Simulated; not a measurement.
# NaPbBr3: the cost of one run

Method: DFT PBE, scalar-relativistic, plane waves, PAW.

2 further runs of the same task are left out: 1 that didn't finish, 1 set aside as unsound or not needed.

### 1 The starting structure

Symmetry: Pm-3m, No. 221, cubic system. Conventional cell: a = 5.734 Å, b = 5.734 Å, c = 5.734 Å, α = 90.00°, β = 90.00°, γ = 90.00°. Around Cs (site symmetry m-3m) lie 12 Cl at 4.05 Å. Around Pb (site symmetry m-3m) lie 6 Cl at 2.87 Å. Cl (site symmetry 4/mmm) has 2 Pb at 2.87 Å and 4 Cs at 4.05 Å as nearest neighbours.

Structure file:

```
CELL_PARAMETERS angstrom
5.73441 0.00000 0.00000
0.00000 5.73441 0.00000
0.00000 0.00000 5.73441
ATOMIC_POSITIONS crystal
Cs 0.00000 0.00000 0.00000
Pb 0.50000 0.50000 0.50000
Cl 0.00000 0.50000 0.50000
Cl 0.50000 0.00000 0.50000
Cl 0.50000 0.50000 0.00000
```

It goes back to an entry of the Materials Project, which need not be the stable form.

It is the result of an earlier relaxation at this level (volume 37.71 Å³/atom; gap on the mesh: 2.21 eV).

### 2 Swap Cl → Br, Cs → Na

NaPbBr3 starts from the relaxed positions of CsPbCl3, with all lengths scaled by 0.977, a guess from tabulated radii.

### 3 Quick check of gap, pressure and forces (NaPbBr3)

Input file input.yaml:

```yaml
crystal:
  lattice:
    - [5.5999091053, 0.0, 0.0]
    - [0.0, 5.5999091053, 0.0]
    - [0.0, 0.0, 5.5999091053]
  atoms:
    - { symbol: Na, position: [0.0, 0.0, 0.0] }
    - { symbol: Pb, position: [0.5, 0.5, 0.5] }
    - { symbol: Br, position: [0.0, 0.5, 0.5] }
    - { symbol: Br, position: [0.5, 0.0, 0.5] }
    - { symbol: Br, position: [0.5, 0.5, 0.0] }
basis:
  ecutwfc: 420
kpoints:
  mp_grid: { grid: [4, 4, 4] }
hamiltonian:
  xc: pbe
scf:
  occupations: { method: gaussian, width: 0.1 }
output:
  forces: true
  stress: true
  eigenvalues: true
```

On the command line:

```
$ dft run input.yaml --threads 1 --pin off --max-ram 2560MiB --backend cpu --events-out ev --progress --plain --runs-dir out
```

What time and memory should one allow on 1 thread of Arm Neoverse V2, shared host?

About 2.3 s, with a peak of 0.38 GiB.
